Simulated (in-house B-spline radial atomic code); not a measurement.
# Hs⁺: excited configurations, part 2 of 2

Wanted: excitation energies of Hs⁺ as differences of total energies (ΔSCF).

Calculated with an in-house B-spline radial atomic code; scalar-relativistic (X2C) M06-2X, spin-polarised. Wanted: excitation energies of Hs⁺ as differences of total energies (ΔSCF). Earlier steps stand in the parts before.

### 7 Configuration [Xe] 4f14 5d10 5f14 6s2 6p5 6d6 7s2

Settings of the run:

```ini
Z = 108
electrons = 107.0
configuration = [Xe] 4f14 5d10 5f14 6s2 6p5 6d6 7s2
hamiltonian = x2c
method = m062x
spin_polarised = True
nucleus = fermi
rms_radius = 5.966643181944908
mass_number = 269
atomic_mass = 269.133649
speed_of_light = 137.035999084
exact_exchange = averaged over the configuration
```

Main fields:

```text
{
  "status": "converged",
  "warnings": ["states collapsed into the nucleus by a negative tau potential were left out of the aufbau"],
  "scf [iteration, energy, orbital gradient]": [
    [1, -42615.8684041, 0.392],
    [2, -42615.9113805, 0.00607],
    [3, -42615.912306, 0.00321],
    [4, -42615.9124041, 0.00293],
    [5, -42615.9124636, 0.00224],
    [6, -42615.9124838, 0.00179],
    [7, -42615.9125018, 0.00148],
    [8, -42615.9125133, 0.00129],
    [9, -42615.9125264, 0.000996],
    [10, -42615.9125304, 0.000746],
    [11, -42615.9125349, 0.000669],
    [12, -42615.9125359, 0.000607],
    [13, -42615.9125156, 0.00193],
    [14, -42615.9124784, 0.00553],
    [15, -42615.9121919, 0.00656],
    [16, -42615.9114071, 0.00969],
    [17, -42615.9123377, 0.00397],
    [18, -42615.9119125, 0.00655],
    [19, -42615.9125157, 0.00271],
    [20, -42615.912533, 0.00124],
    [21, -42615.9125368, 0.000613],
    [22, -42615.9125364, 0.000353],
    [23, -42615.9125369, 0.000337],
    [24, -42615.9125366, 0.000333],
    [25, -42615.9125369, 0.00025],
    [26, -42615.9125374, 0.000173],
    [27, -42615.9125374, 8.1e-05],
    [28, -42615.9125374, 2.92e-05],
    [29, -42615.9125374, 2.53e-06],
    [30, -42615.9125374, 8.09e-07]
  ],
  "energy [hartree]": {"total": -42615.9125374, "kinetic": 58560.6554438, "nuclear": -115946.546076, "coulomb": 15438.5429682, "exact_exchange": -351.79478516, "xc": -316.770088142},
  "orbitals [hartree, bohr; first row names the columns]": [
    ["name", "occ", "eps", "<r>"],
    ["1s up", 1.0, -6385.3503, 0.0094669],
    ["1s down", 1.0, -6385.345, 0.0094669],
    ["2s up", 1.0, -1278.9824, 0.042866],
    ["2s down", 1.0, -1278.9747, 0.042866],
    ["2p up", 3.0, -1001.2182, 0.042424],
    ["2p down", 3.0, -1001.208, 0.042424],
    ["3s up", 1.0, -341.02065, 0.11385],
    ["3s down", 1.0, -341.01353, 0.11385],
    ["3p up", 3.0, -266.1152, 0.1214],
    ["3p down", 3.0, -266.10754, 0.1214],
    ["3d up", 5.0, -210.83082, 0.11316],
    ["3d down", 5.0, -210.82394, 0.11316],
    ["4s up", 1.0, -96.354208, 0.2449],
    ["4s down", 1.0, -96.341287, 0.2449],
    ["4p up", 3.0, -71.836504, 0.26986],
    ["4p down", 3.0, -71.822537, 0.26987],
    ["4d up", 5.0, -51.002288, 0.28076],
    ["4d down", 5.0, -50.988725, 0.28077],
    ["5s up", 1.0, -24.688011, 0.4877],
    ["5s down", 1.0, -24.667528, 0.48773],
    ["5p up", 3.0, -16.433492, 0.55677],
    ["5p down", 3.0, -16.408465, 0.55707],
    ["4f up", 7.0, -31.903364, 0.26795],
    ["4f down", 7.0, -31.896035, 0.26793],
    ["5d up", 5.0, -8.979771, 0.63947],
    ["5d down", 5.0, -8.9510345, 0.63914],
    ["5f up", 7.0, -2.3156788, 0.80297],
    ["5f down", 7.0, -2.2759375, 0.79481],
    ["6s up", 1.0, -4.7144562, 1.0288],
    ["6s down", 1.0, -4.587795, 1.0168],
    ["6p up", 3.0, -2.5269356, 1.2765],
    ["6p down", 2.0, -2.3570254, 1.2465],
    ["6d up", 5.0, -0.71743427, 1.8686],
    ["6d down", 1.0, -0.55817422, 1.9628],
    ["7s up", 1.0, -0.70643454, 2.5052],
    ["7s down", 1.0, -0.56453679, 2.7763]
  ],
  "sum_r [bohr^k]": {"-1": 1158.782, "1": 57.96453, "2": 72.33429},
  "energy_minus_base [hartree]": 1.71958437
}
```

It took 2.8 s on 1 thread, shared host.

### 8 Configuration [Xe] 4f14 5d10 5f14 6s2 6p5 6d5 7s2 8p1

Changes to the settings of step 7:

```diff
@@ -2,3 +2,3 @@
 electrons = 107.0
-configuration = [Xe] 4f14 5d10 5f14 6s2 6p5 6d6 7s2
+configuration = [Xe] 4f14 5d10 5f14 6s2 6p5 6d5 7s2 8p1
 hamiltonian = x2c
```

Main fields:

```text
{
  "status": "converged",
  "warnings": ["states collapsed into the nucleus by a negative tau potential were left out of the aufbau"],
  "scf [iteration, energy, orbital gradient]": [
    [1, -42615.4489389, 0.392],
    [2, -42615.4756354, 0.0237],
    [3, -42615.4921784, 0.016],
    [4, -42615.4698101, 0.0232],
    [5, -42615.4855365, 0.0201],
    [6, -42615.4945162, 0.0186],
    [7, -42615.4963193, 0.0103],
    [8, -42615.4953548, 0.012],
    [9, -42615.4904398, 0.0193],
    [10, -42615.4898398, 0.0186],
    [11, -42615.497001, 0.00821],
    [12, -42615.4949933, 0.0126],
    [13, -42615.4942669, 0.0157],
    [14, -42615.4920879, 0.0192],
    [15, -42615.4965425, 0.0129],
    [16, -42615.4947433, 0.0157],
    [17, -42615.4964898, 0.00982],
    [18, -42615.4971786, 0.00657],
    [19, -42615.494365, 0.0153],
    [20, -42615.4952211, 0.0125],
    [21, -42615.4973923, 0.00398],
    [22, -42615.4971777, 0.00729],
    [23, -42615.4968928, 0.00841],
    [24, -42615.4974308, 0.0045],
    [25, -42615.4976241, 0.00177],
    [26, -42615.4975629, 0.00289],
    [27, -42615.4976146, 0.002],
    [28, -42615.4976199, 0.00175],
    [29, -42615.4975912, 0.00263],
    [30, -42615.4976168, 0.00196],
    [31, -42615.4975221, 0.00389],
    [32, -42615.4975243, 0.00384],
    [33, -42615.4975478, 0.00348],
    [34, -42615.4976484, 0.000215],
    [35, -42615.4976479, 0.000311],
    [36, -42615.4976483, 0.000184],
    [37, -42615.4976486, 1.53e-05],
    [38, -42615.4976486, 3.97e-05],
    [39, -42615.4976486, 8.82e-06],
    [40, -42615.4976486, 1.61e-06],
    [41, -42615.4976486, 1.6e-05],
    [42, -42615.4976486, 1.33e-06],
    [43, -42615.4976486, 1.95e-06],
    [44, -42615.4976486, 1.61e-06],
    [45, -42615.4976486, 1.48e-07]
  ],
  "energy [hartree]": {"total": -42615.4976486, "kinetic": 58560.6483179, "nuclear": -115917.846619, "coulomb": 15410.1771192, "exact_exchange": -351.802438671, "xc": -316.674028125},
  "orbitals [hartree, bohr; first row names the columns]": [
    ["name", "occ", "eps", "<r>"],
    ["1s up", 1.0, -6385.6196, 0.0094669],
    ["1s down", 1.0, -6385.6144, 0.0094669],
    ["2s up", 1.0, -1279.2556, 0.042866],
    ["2s down", 1.0, -1279.2463, 0.042866],
    ["2p up", 3.0, -1001.4914, 0.042424],
    ["2p down", 3.0, -1001.4791, 0.042424],
    ["3s up", 1.0, -341.2919, 0.11385],
    ["3s down", 1.0, -341.28372, 0.11385],
    ["3p up", 3.0, -266.38631, 0.1214],
    ["3p down", 3.0, -266.3775, 0.1214],
    ["3d up", 5.0, -211.10236, 0.11316],
    ["3d down", 5.0, -211.09391, 0.11316],
    ["4s up", 1.0, -96.625665, 0.2449],
    ["4s down", 1.0, -96.610422, 0.2449],
    ["4p up", 3.0, -72.107879, 0.26986],
    ["4p down", 3.0, -72.091413, 0.26987],
    ["4d up", 5.0, -51.273741, 0.28076],
    ["4d down", 5.0, -51.257077, 0.28078],
    ["5s up", 1.0, -24.960148, 0.4877],
    ["5s down", 1.0, -24.936308, 0.48771],
    ["5p up", 3.0, -16.705868, 0.55678],
    ["5p down", 3.0, -16.676364, 0.55707],
    ["4f up", 7.0, -32.174115, 0.26795],
    ["4f down", 7.0, -32.165278, 0.26793],
    ["5d up", 5.0, -9.2528395, 0.63948],
    ["5d down", 5.0, -9.2181115, 0.63901],
    ["5f up", 7.0, -2.5892634, 0.80254],
    ["5f down", 7.0, -2.5404476, 0.79232],
    ["6s up", 1.0, -4.9892983, 1.0276],
    ["6s down", 1.0, -4.8332145, 1.0131],
    ["6p up", 3.0, -2.7973965, 1.271],
    ["6p down", 2.0, -2.5792655, 1.2417],
    ["6d up", 5.0, -0.96001776, 1.8049],
    ["7s up", 1.0, -0.9090177, 2.4062],
    ["7s down", 1.0, -0.74919331, 2.6051],
    ["8p up", 1.0, -0.17689006, 7.3973]
  ],
  "sum_r [bohr^k]": {"-1": 1158.518, "1": 62.75838, "2": 125.7886},
  "energy_minus_base [hartree]": 2.13447324
}
```

Wall time 3.9 s (1 thread, shared host).

### 9 All configurations in order

What follows sums up all 2 parts.

| net move | configuration | 2|M_S|+1 | energy above the reference (eV) | largest <r> (bohr) |
| --- | --- | --- | --- | --- |
| 7s → 6d | [Rn] 5f14 6d6 7s1 | 6 | 1.635 | 2.58 |
| 7s → 8s | [Rn] 5f14 6d5 7s1 8s1 | 8 | 10.976 | 6.03 |
| 6p → 6d | [Xe] 4f14 5d10 5f14 6s2 6p5 6d6 7s2 | 6 | 46.792 | 2.78 |
| 5f → 8s | [Rn] 5f13 6d5 7s2 8s1 | 8 | 52.239 | 5.77 |
| 5f → 7d | [Rn] 5f13 6d5 7s2 7d1 | 8 | 53.812 | 6.38 |
| 6p → 8p | [Xe] 4f14 5d10 5f14 6s2 6p5 6d5 7s2 8p1 | 8 | 58.082 | 7.40 |

The lowest of them is 7s → 6d at 1.635 eV and the highest 6p → 8p at 58.082 eV. 4 of them lie more than 60 % above minus the reference's highest level (15.024 eV), in the range where a state can decay by emitting an electron. The reference has 2|M_S|+1 = 6; 4 of the configurations differ from it in spin. These are spherical averages at the typed spins, not spectroscopic levels.

Members of this set that are not shown: 6 did not converge.
